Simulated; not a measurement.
**InC2: a trial structure relaxed**

Where does InC2 go from the start given, CaC2 type (I4/mmm, No. 139)?

Program: an electronic-structure code. Level of theory: DFT PBE, scalar-relativistic, plane waves, PAW. These are calculated values, not measurements.

1 further run of the same task is left out (set aside as unsound or not needed).

## 1. The starting structure

Symmetry: I4/mmm, No. 139, tetragonal system. The conventional cell has a = 3.697 Å, b = 3.697 Å, c = 6.064 Å, α = 90.00°, β = 90.00°, γ = 90.00°. In (site symmetry 4/mmm) is surrounded by 10 C at 2.47 to 2.67 Å. C (site symmetry 4mm) is surrounded by 1 C at 1.13 Å.

Coordinates:

```
CELL_PARAMETERS angstrom
-1.84872 1.84872 3.03210
1.84872 -1.84872 3.03210
1.84872 1.84872 -3.03210
ATOMIC_POSITIONS crystal
In 0.00000 0.00000 0.00000
C 0.59300 0.59300 0.00000
C 0.40700 0.40700 0.00000
```

## 2. Quick check of gap, pressure and forces

File input.yaml:

```yaml
crystal:
  lattice:
    - [-1.8487249666, 1.8487249666, 3.0320990455]
    - [1.8487249666, -1.8487249666, 3.0320990455]
    - [1.8487249666, 1.8487249666, -3.0320990455]
  atoms:
    - { symbol: In, position: [0.0, 0.0, 0.0] }
    - { symbol: C, position: [0.593, 0.593, 0.0] }
    - { symbol: C, position: [0.407, 0.407, 0.0] }
basis:
  ecutwfc: 420
kpoints:
  mp_grid: { grid: [8, 8, 8] }
hamiltonian:
  xc: pbe
scf:
  occupations: { method: gaussian, width: 0.1 }
  lower_state_search: "off"
output:
  forces: true
  stress: true
  eigenvalues: true
```

Command:

```sh
$ dft run input.yaml --threads 1 --pin off --max-ram 2560MiB --backend cpu --events-out ev --progress --plain --runs-dir out
```

Standard output, cut to the lines that bear on the results:

```text
[...]
SCF converged after 7 iterations
Free energy (F): -6094.321344 eV
[...]
E sigma→0 (E₀):  -6094.317840 eV
Entropy (-TS):   -0.007008 eV (-2.336 meV/atom)
Fermi energy:    10.332133 eV
[...]
--- Forces (eV/Å), atoms counted from 1 ---
  atom   1  In     0.00000000     0.00000000     0.00000000
  atom   2  C     -0.00000000    -0.00000000    15.18030994
  atom   3  C      0.00000000    -0.00000000   -15.18030994
[...]
--- Stress (GPa, compression-positive) ---
       14.654963       0.000000      -0.000000
        0.000000      14.654963      -0.000000
        0.000000      -0.000000      72.066165
  P = ⅓ Tr σ = 33.7920 GPa (337.920 kbar)
--- Band table (eV; the first three rows and the last of 59) ---
  k-point 0: bands = ["-7.0244", "-5.0010", "-4.9002", "-4.8543", "-4.8543", "-4.8451", "2.4503", "5.2671", "5.2671", "5.2920", "12.0741", "13.0838", "13.0838", "15.3274", "17.9579"]
[...]
```

Run time: 8.1 s. Hardware: 1 thread of AMD EPYC (Zen 3), shared host; peak memory 0.33 GiB.

From the probe: pressure 33.8 GPa, largest force 15.18 eV/Å, gap on this mesh none (metal). Stress or forces are large, so a loose relaxation on a coarse mesh comes first.

## 3. Rough relaxation on the coarse mesh

Edit input.yaml of step 2 so:

```diff
@@ -12,3 +12,3 @@
 kpoints:
-  mp_grid: { grid: [8, 8, 8] }
+  mp_grid: { grid: [6, 6, 6] }
 hamiltonian:
@@ -22 +22,6 @@
   eigenvalues: true
+relax:
+  adjacent_minimum: "off"
+  f_tol: 0.04
+  max_steps: 70
+  cell: { stress_tol: 0.4 }
```

Command:

```sh
$ dft run input.yaml --threads 1 --pin off --max-ram 2560MiB --backend cpu --events-out ev --progress --plain --runs-dir out
```

Standard output:

```text
Warning: RAYON_NUM_THREADS=1 ignored (pool sized by the plan → 1); use --threads N
Engine: dft, x86_64-unknown-linux-gnu
Pseudopotentials: kind: paw
Pseudopotential: In, paw, valence charge 13, recommended cutoff 420 eV (normal), In.paw
Pseudopotential: C, paw, valence charge 4, recommended cutoff 420 eV (normal), C.paw
Functional definition: PBE
  parameter kappa = 0.804
  parameter beta = 0.06672455060314922
  exchange = pbe_x(kappa = kappa, mu = beta*pi^2/3)
  correlation = pbe_c(beta = beta)
Crystal: 3 atoms, lattice volume = 41.452 Å³
Basis set: ecut = 420 eV, 799 PW (Γ), exchange–correlation on 54×54×54 points (8 copies of the dense FFT grid, shifted against one another)
Bands: 15, of which v1, the nominal top of the filled ones, is band 11 counted from 1 (10 counted from 0)
Symmetry: 16 space group operations
Space group: I4/mmm (ITA 139), of the structure as read, at distance tolerance 3.5e-5 Å
k-points: 30 of 216
Non-local potential: In, projectors of the file, l = 0: 2, l = 1: 2, l = 2: 2, l = 3: 2
Non-local potential: C, projectors of the file, l = 0: 2, l = 1: 2, l = 2: 1
PAW form: soft (Blöchl's): semilocal exchange-correlation on the pseudo side does not see the compensation charge
PAW one-centre angular grid: In, 590 points (default); XC on 64 Gauss nodes
PAW one-centre angular grid: C, 110 points (default); XC on 64 Gauss nodes
Initial density: superposition of atomic densities (neutral atoms: chi_scale 0, normalization atom), corrected by the library's trained network
Initial wavefunctions: pseudopotential atomic-orbital guess
Functional: x = pbe(κ = 0.804, μ = 0.2195149727645171), c = pbe(β = 0.06672455060314922)
SCF iter   1: F=—  HF=-6094.329850 eV  |F-HF|=—  |Δ(HF+E_count)|=         —  Δρ=8.02e-3  dr2=2.07e-2  ethr=1.77e-3  ⟨swp⟩=5.3  Hψ=2192  notcnv=0
preconditioner: auto → Kerker (q_TF=auto, 2.436 Å⁻¹)  [metal: Δε(μ)=0.098 eV  Ē_g=14.920 eV  σ=0.100 eV  W_gap=0.43  n_scr=14 (ndim 8)  ℏωp=26.4 eV  f_vac=0.000  D(μ)=1.11/eV (n_scr^D=10)]
SCF iter   2: F=—  HF=-6094.329345 eV  |F-HF|=—  |Δ(HF+E_count)|=   5.05e-4  Δρ=4.76e-3  dr2=7.96e-3  ethr=9.84e-5  ⟨swp⟩=1.3  Hψ=698  notcnv=0
SCF iter   3: F=—  HF=-6094.328939 eV  |F-HF|=—  |Δ(HF+E_count)|=   4.06e-4  Δρ=9.01e-4  dr2=3.87e-4  ethr=3.79e-5  ⟨swp⟩=2.0  Hψ=708  notcnv=0
SCF iter   4: F=—  HF=-6094.329025 eV  |F-HF|=—  |Δ(HF+E_count)|=   8.58e-5  Δρ=3.01e-4  dr2=4.33e-5  ethr=1.84e-6  ⟨swp⟩=2.4  Hψ=663  notcnv=0
SCF iter   5: F=—  HF=-6094.329043 eV  |F-HF|=—  |Δ(HF+E_count)|=   1.86e-5  Δρ=7.70e-5  dr2=2.22e-6  ethr=2.06e-7  ⟨swp⟩=2.0  Hψ=665  notcnv=0
SCF iter   6: F=—  HF=-6094.329047 eV  |F-HF|=—  |Δ(HF+E_count)|=   3.72e-6  Δρ=2.13e-5  dr2=1.84e-7  ethr=1.06e-8  ⟨swp⟩=2.4  Hψ=688  notcnv=0
SCF iter   7: F=-6094.329047 eV  HF=-6094.329047 eV  |F-HF|=7.55e-11  |Δ(HF+E_count)|=   3.16e-7  Δρ=4.89e-6  dr2=6.62e-9  ethr=4.76e-10  ⟨swp⟩=6.5  Hψ=2144  notcnv=0
SCF 1 converged in 7 iterations: F = -6094.329047 eV  dr2 = 6.62e-9
relax step   1: F+E_penalty+E_count = -6094.32904743 eV  Δ(F+E_penalty+E_count) = +0.000e0 eV  max|allowed force component| = 1.508e1 eV/Å  Δτ_max = 0.0000 Å  P = +33.706 GPa  Ω = 41.452 Å³  (7 SCF iters, dr2 threshold 1.00e-7 eV, accepted)
Crystal: 3 atoms, lattice volume = 47.010 Å³
Basis set: ecut = 420 eV, 927 PW (Γ), exchange–correlation on 54×54×54 points (8 copies of the dense FFT grid, shifted against one another)
Initial density: handed on by an earlier stage of this run
Initial wavefunctions: those handed on with the density
SCF iter   1: F=—  HF=-6095.891836 eV  |F-HF|=—  |Δ(HF+E_count)|=         —  Δρ=4.80e-2  dr2=1.29e0  ethr=3.10e-3  ⟨swp⟩=6.2  Hψ=2620  notcnv=0
preconditioner: auto → LDOS  [metal: Δε(μ)=0.069 eV  Ē_g=14.074 eV  σ=0.100 eV  W_gap=0.37  n_scr=14 (ndim 8)  ℏωp=24.8 eV  f_vac=0.011  D(μ)=2.49/eV (n_scr^D=22)  β→1.0]
SCF iter   2: F=—  HF=-6095.525665 eV  |F-HF|=—  |Δ(HF+E_count)|=   3.66e-1  Δρ=1.93e-2  dr2=2.36e-1  ethr=3.10e-3  ⟨swp⟩=2.1  Hψ=963  notcnv=0  defer=11
preconditioner: auto → Kerker (q_TF=auto, 2.385 Å⁻¹)  [metal: Δε(μ)=0.078 eV  Ē_g=14.275 eV  σ=0.100 eV  W_gap=0.42  n_scr=14 (ndim 8)  ℏωp=24.8 eV  f_vac=0.003  D(μ)=1.85/eV (n_scr^D=14)  β→0.5]
SCF iter   3: F=—  HF=-6095.470057 eV  |F-HF|=—  |Δ(HF+E_count)|=   5.56e-2  Δρ=7.23e-3  dr2=1.80e-2  ethr=1.12e-3  ⟨swp⟩=2.7  Hψ=823  notcnv=0  defer=11
SCF iter   4: F=—  HF=-6095.467554 eV  |F-HF|=—  |Δ(HF+E_count)|=   2.50e-3  Δρ=1.81e-3  dr2=2.37e-3  ethr=8.59e-5  ⟨swp⟩=1.7  Hψ=749  notcnv=0  defer=11
SCF iter   5: F=—  HF=-6095.466786 eV  |F-HF|=—  |Δ(HF+E_count)|=   7.67e-4  Δρ=4.71e-4  dr2=1.30e-4  ethr=1.13e-5  ⟨swp⟩=2.8  Hψ=735  notcnv=0  defer=11
SCF iter   6: F=—  HF=-6095.466785 eV  |F-HF|=—  |Δ(HF+E_count)|=   1.52e-6  Δρ=9.83e-5  dr2=5.74e-6  ethr=6.17e-7  ⟨swp⟩=2.6  Hψ=747  notcnv=0  defer=11
SCF iter   7: F=—  HF=-6095.466788 eV  |F-HF|=—  |Δ(HF+E_count)|=   2.99e-6  Δρ=2.40e-5  dr2=3.88e-7  ethr=2.73e-8  ⟨swp⟩=2.0  Hψ=572  notcnv=0  defer=11
SCF iter   8: F=-6095.466788 eV  HF=-6095.466788 eV  |F-HF|=1.70e-8  |Δ(HF+E_count)|=   3.15e-7  Δρ=5.06e-6  dr2=1.01e-8  ethr=1.43e-9  ⟨swp⟩=7.0  Hψ=2037  notcnv=0
SCF 2 converged in 8 iterations: F = -6095.466788 eV  dr2 = 1.01e-8
relax step   2: F+E_penalty+E_count = -6095.46678807 eV  Δ(F+E_penalty+E_count) = -1.138e0 eV  max|allowed force component| = 1.080e0 eV/Å  Δτ_max = 0.0431 Å  P = +4.116 GPa  Ω = 47.010 Å³  energy of the carried Pulay correction = -1.020e-2 eV  (8 SCF iters, dr2 threshold 3.00e-7 eV, accepted)
Crystal: 3 atoms, lattice volume = 49.612 Å³
Basis set: ecut = 420 eV, 943 PW (Γ), exchange–correlation on 54×54×54 points (8 copies of the dense FFT grid, shifted against one another)
iter 1 solved again at ethr=1.47e-4 eV; its pass at ethr=3.10e-3 eV (dr2=3.09e-2 eV) is discarded
SCF iter   1: F=—  HF=-6095.509402 eV  |F-HF|=—  |Δ(HF+E_count)|=         —  Δρ=7.20e-3  dr2=3.03e-2  ethr=1.47e-4  ⟨swp⟩=1.1  Hψ=2928  notcnv=0
preconditioner: auto → none  [insulator: Δε(μ)=0.123 eV  Ē_g=13.862 eV  σ=0.100 eV  W_gap=0.56  n_scr=14 (ndim 8)  ℏωp=24.2 eV  f_vac=0.007  D(μ)=1.12/eV (n_scr^D=10)  ε∞_Penn≈4.0]
SCF iter   2: F=—  HF=-6095.501059 eV  |F-HF|=—  |Δ(HF+E_count)|=   8.34e-3  Δρ=2.60e-3  dr2=3.98e-3  ethr=1.44e-4  ⟨swp⟩=2.0  Hψ=606  notcnv=0
SCF iter   3: F=—  HF=-6095.500016 eV  |F-HF|=—  |Δ(HF+E_count)|=   1.04e-3  Δρ=2.52e-4  dr2=1.56e-5  ethr=1.90e-5  ⟨swp⟩=2.0  Hψ=670  notcnv=0
SCF iter   4: F=—  HF=-6095.500032 eV  |F-HF|=—  |Δ(HF+E_count)|=   1.55e-5  Δρ=7.21e-5  dr2=2.09e-6  ethr=7.45e-8  ⟨swp⟩=2.0  Hψ=756  notcnv=0
iter 5 did not close the SCF: its close was put off for the readings that it lacked (scf_convergence_deferred on its scf_iter line)
SCF iter   5: F=-6095.500033 eV  HF=-6095.500032 eV  |F-HF|=1.99e-8  |Δ(HF+E_count)|=   7.19e-7  Δρ=7.81e-6  dr2=2.62e-8  ethr=9.95e-9  ⟨swp⟩=2.0  Hψ=727  notcnv=0
SCF iter   6: F=-6095.500033 eV  HF=-6095.500033 eV  |F-HF|=4.51e-10  |Δ(HF+E_count)|=   2.71e-8  Δρ=1.92e-6  dr2=1.72e-9  ethr=1.25e-10  ⟨swp⟩=2.1  Hψ=1496  notcnv=0
SCF 3 converged in 6 iterations: F = -6095.500033 eV  dr2 = 1.72e-9
relax step   3: F+E_penalty+E_count = -6095.50003251 eV  Δ(F+E_penalty+E_count) = -3.324e-2 eV  max|allowed force component| = 5.912e-1 eV/Å  Δτ_max = 0.0026 Å  P = +0.353 GPa  Ω = 49.612 Å³  energy of the carried Pulay correction = -1.455e-2 eV  (6 SCF iters, dr2 threshold 3.00e-7 eV, accepted)
[... 12 lines left out ...]
relax step   4: F+E_penalty+E_count = -6095.50462979 eV  Δ(F+E_penalty+E_count) = -4.597e-3 eV  max|allowed force component| = 1.134e-1 eV/Å  Δτ_max = 0.0056 Å  P = -0.275 GPa  Ω = 49.894 Å³  energy of the carried Pulay correction = -1.501e-2 eV  (6 SCF iters, dr2 threshold 3.00e-7 eV, accepted)
[... 14 lines left out ...]
relax step   5: F+E_penalty+E_count = -6095.50591453 eV  Δ(F+E_penalty+E_count) = -1.285e-3 eV  max|allowed force component| = 1.606e-2 eV/Å  Δτ_max = 0.0033 Å  P = +0.001 GPa  Ω = 49.750 Å³  energy of the carried Pulay correction = -1.478e-2 eV  (6 SCF iters, dr2 threshold 3.00e-7 eV, accepted)
[... 12 lines left out ...]
relax step   6: F+E_penalty+E_count = -6095.53606663 eV  Δ(F+E_penalty+E_count) = -3.015e-2 eV  max|allowed force component| = 4.220e-3 eV/Å  Δτ_max = 0.0000 Å  P = +0.587 GPa  Ω = 49.750 Å³  stress off target by 7.52e-1 GPa  SCF on the basis re-selected at this cell (its energy is not comparable with the rows above)  (6 SCF iters)
[... 13 lines left out ...]
relax step   7: F+E_penalty+E_count = -6095.53681416 eV  Δ(F+E_penalty+E_count) = -7.475e-4 eV  max|allowed force component| = 4.809e-3 eV/Å  Δτ_max = 0.0003 Å  P = +0.112 GPa  Ω = 50.349 Å³  energy of the carried Pulay correction = -9.208e-4 eV  (6 SCF iters, dr2 threshold 3.00e-7 eV, accepted)
iter 1 solved again at ethr=7.19e-8 eV; its pass at ethr=3.10e-3 eV (dr2=1.51e-5 eV) is discarded
SCF iter   1: F=—  HF=-6095.537744 eV  |F-HF|=—  |Δ(HF+E_count)|=         —  Δρ=4.89e-5  dr2=2.02e-7  ethr=7.19e-8  ⟨swp⟩=4.0  Hψ=3673  notcnv=0
preconditioner: auto → none  [insulator: Δε(μ)=0.166 eV  Ē_g=13.800 eV  σ=0.100 eV  W_gap=0.61  n_scr=14 (ndim 8)  ℏωp=24.0 eV  f_vac=0.004  D(μ)=0.66/eV (n_scr^D=0)  ε∞_Penn≈4.0]
SCF iter   2: F=—  HF=-6095.537744 eV  |F-HF|=—  |Δ(HF+E_count)|=   2.05e-7  Δρ=2.39e-5  dr2=3.86e-8  ethr=9.64e-10  ⟨swp⟩=2.5  Hψ=781  notcnv=0
iter 3 did not close the SCF: its close was put off for the readings that it lacked (scf_convergence_deferred on its scf_iter line)
SCF iter   3: F=-6095.537744 eV  HF=-6095.537744 eV  |F-HF|=5.56e-9  |Δ(HF+E_count)|=   2.64e-7  Δρ=3.68e-6  dr2=1.27e-9  ethr=1.84e-10  ⟨swp⟩=2.0  Hψ=766  notcnv=0
iter 4 did not close the SCF: its close was put off for the readings that it lacked (scf_convergence_deferred on its scf_iter line)
SCF iter   4: F=-6095.537744 eV  HF=-6095.537744 eV  |F-HF|=9.46e-11  |Δ(HF+E_count)|=   6.01e-9  Δρ=6.41e-7  dr2=7.05e-11  ethr=6.05e-12  ⟨swp⟩=2.0  Hψ=766  notcnv=0
iter 5 did not close the SCF: its close was put off for the readings that it lacked (scf_convergence_deferred on its scf_iter line)
SCF iter   5: F=-6095.537744 eV  HF=-6095.537744 eV  |F-HF|=4.55e-12  |Δ(HF+E_count)|=  1.18e-10  Δρ=7.59e-8  dr2=5.79e-13  ethr=1.00e-12  ⟨swp⟩=2.0  Hψ=767  notcnv=0
SCF iter   6: F=-6095.537744 eV  HF=-6095.537744 eV  |F-HF|=1.82e-12  |Δ(HF+E_count)|=  3.64e-12  Δρ=1.03e-8  dr2=3.94e-14  ethr=1.00e-12  ⟨swp⟩=1.9  Hψ=1111  notcnv=0
SCF 8 converged in 6 iterations: F = -6095.537744 eV  dr2 = 3.94e-14
relax step   8: F+E_penalty+E_count = -6095.53774441 eV  Δ(F+E_penalty+E_count) = -9.303e-4 eV  max|allowed force component| = 4.198e-3 eV/Å  Δτ_max = 0.0000 Å  P = +0.119 GPa  Ω = 50.349 Å³  stress off target by 1.36e-1 GPa  SCF on the basis re-selected at this cell (its energy is not comparable with the rows above)  (6 SCF iters)
basis re-selected at this cell: Δ(F+E_penalty+E_count) = -9.303e-4 eV, ΔP = +0.007 GPa vs the last step (what re-selecting the basis moved, of the pressure what is left beyond the Pulay correction that the steps carried, after the strain that the cell walked since its last selection, with what the two solves' SCF thresholds leave and, on support functions, any second-order correction that the steps lacked; it is no measure of the basis error at this ecutwfc). This SCF's stress stands 1.36e-1 GPa from its target on what of the cell is left free (relax.cell.stress_tol is 4.00e-1 GPa) and its largest allowed force component is 4.20e-3 eV/Å (relax.f_tol is 4.00e-2 eV/Å): within both
SCF converged after 6 iterations
Free energy (F): -6095.537744 eV
Harris-Foulkes:  -6095.537744 eV  (|F-HF|=1.82e-12)
Internal energy: -6095.534435 eV  (E = F + TS)
E sigma→0 (E₀):  -6095.536090 eV
Entropy (-TS):   -0.003310 eV (-1.103 meV/atom)
Fermi energy:    7.526916 eV
--- Per-component energies (eV) ---
  E_band       = -61.545018
  E_kinetic    = 410.198548
  E_local      = -1424.528354  (includes V_loc(G=0)·N_el)
  E_nonlocal   = 424.073478
  E_hartree    = 527.474970
  E_xc         = -308.045769
  E_vxc        = -213.459217  (∫ρ·V_xc dr)
  E_paw        = -4350.858195  (= ΣΔE_a)
  E_vpaw       = -312.779451  (= ΣTr[D̂ρ^β])
  E_aug_tail   = 0.000038  (compensation charges beyond the density's cutoff)
  E_ewald      = -1373.849150
  E_smearing   = -0.003310  (= −TS)
  E_closure    = -0.000000  (closes the sum)
  Σ components = -6095.537744   (vs F -6095.537744, Δ=0.00e0)
--- Forces (eV/Å), atoms counted from 1 ---
  atom   1  In    -0.00000000    -0.00000000    -0.00000000
  atom   2  C     -0.00000000     0.00000000     0.00419847
  atom   3  C      0.00000000    -0.00000000    -0.00419847
  max |Σ_I F_I| component: 2.78e-17 eV/Å
--- Stress (GPa, compression-positive) ---
        0.136262       0.000000       0.000000
        0.000000       0.136262       0.000000
        0.000000      -0.000000       0.084673
  P = ⅓ Tr σ = 0.1191 GPa (1.191 kbar)
--- Band table (eV; the first three rows and the last of 30) ---
  k-point 0: bands = ["-7.8476", "-7.3566", "-7.3141", "-7.2927", "-7.2670", "-7.2670", "0.7145", "2.2410", "4.0367", "4.0367", "8.8274", "9.9211", "9.9211", "12.8297", "13.7078"]
  k-point 1: bands = ["-7.7684", "-7.3375", "-7.2889", "-7.2754", "-7.2672", "-7.2549", "0.5100", "1.9465", "3.8409", "4.3892", "9.1232", "9.3879", "10.1582", "11.2812", "12.7521"]
  k-point 2: bands = ["-7.9299", "-7.2967", "-7.2924", "-7.2711", "-7.2277", "-6.8049", "0.6613", "1.3952", "3.4278", "3.7467", "8.2144", "8.6112", "11.1652", "11.4843", "12.4171"]
  k-point 29: bands = ["-7.9825", "-7.3776", "-7.2967", "-7.2077", "-7.2077", "-6.5927", "-0.3943", "2.9836", "2.9836", "3.0866", "6.2788", "12.2176", "12.2398", "12.2398", "13.9333"]
--- Relaxed structure (6 steps of the walk, 6 accepted, 2 SCFs on fresh bases) ---
  F+E_penalty+E_count = -6095.53774441 eV   max|allowed force component| = 4.198e-3 eV/Å   (the final SCF, on the basis selected at the relaxed cell)
  cell:  # Å, volume = 50.3492 Å³
    - [-2.0155162907962145, 2.0155162907962145, 3.0985598765935207]
    - [2.0155162907962145, -2.0155162907962145, 3.0985598765935207]
    - [2.0155162907962145, 2.0155162907962145, -3.0985598765935207]
  atoms:
    - { symbol: In, position: [1.2902490256240084e-18, 1.2902490256240091e-18, 6.847409570919823e-34] }
    - { symbol: C, position: [0.6020433994389778, 0.6020433994389778, -5.877022121897889e-34] }
    - { symbol: C, position: [0.3979566005610222, 0.3979566005610222, -6.045745030400454e-34] }
```

It took 35 s on 1 thread of AMD EPYC (Zen 3), shared host; peak memory 0.35 GiB.

The steps of the relaxation:

```csv
step,energy from step 1 (eV/cell),largest force component (eV/Å),pressure (GPa),volume (Å³)
1,0.0000,15.0843,33.71,41.45
2,-1.1377,1.0804,4.12,47.01
3,-1.1710,0.5912,0.35,49.61
4,-1.1756,0.1134,-0.28,49.89
5,-1.1769,0.0161,0.00,49.75
6,-1.2070,0.0042,0.59,49.75
7,-1.2078,0.0048,0.11,50.35
8,-1.2087,0.0042,0.12,50.35
```

Step 1 is the start. Steps 6, 8 each repeat the geometry before them on a plane-wave basis chosen anew, so the energy can jump there without any move.

Lengths and angles in the start's conventional setting:

|  | before | after | change |
| --- | --- | --- | --- |
| a (Å) | 3.697 | 4.031 | +9.0 % |
| b (Å) | 3.697 | 4.031 | +9.0 % |
| c (Å) | 6.064 | 6.197 | +2.2 % |
| volume (Å³/atom) | 13.82 | 16.78 | +21.5 % |
| shortest distance (Å) | 1.128 | 1.265 | +12.1 % |
| space group (0.01 Å) | I4/mmm | I4/mmm | same |


Forces and stress were held to the start's 16 operations: a distortion of lower symmetry was not tested.

[end of part 1 of 3]
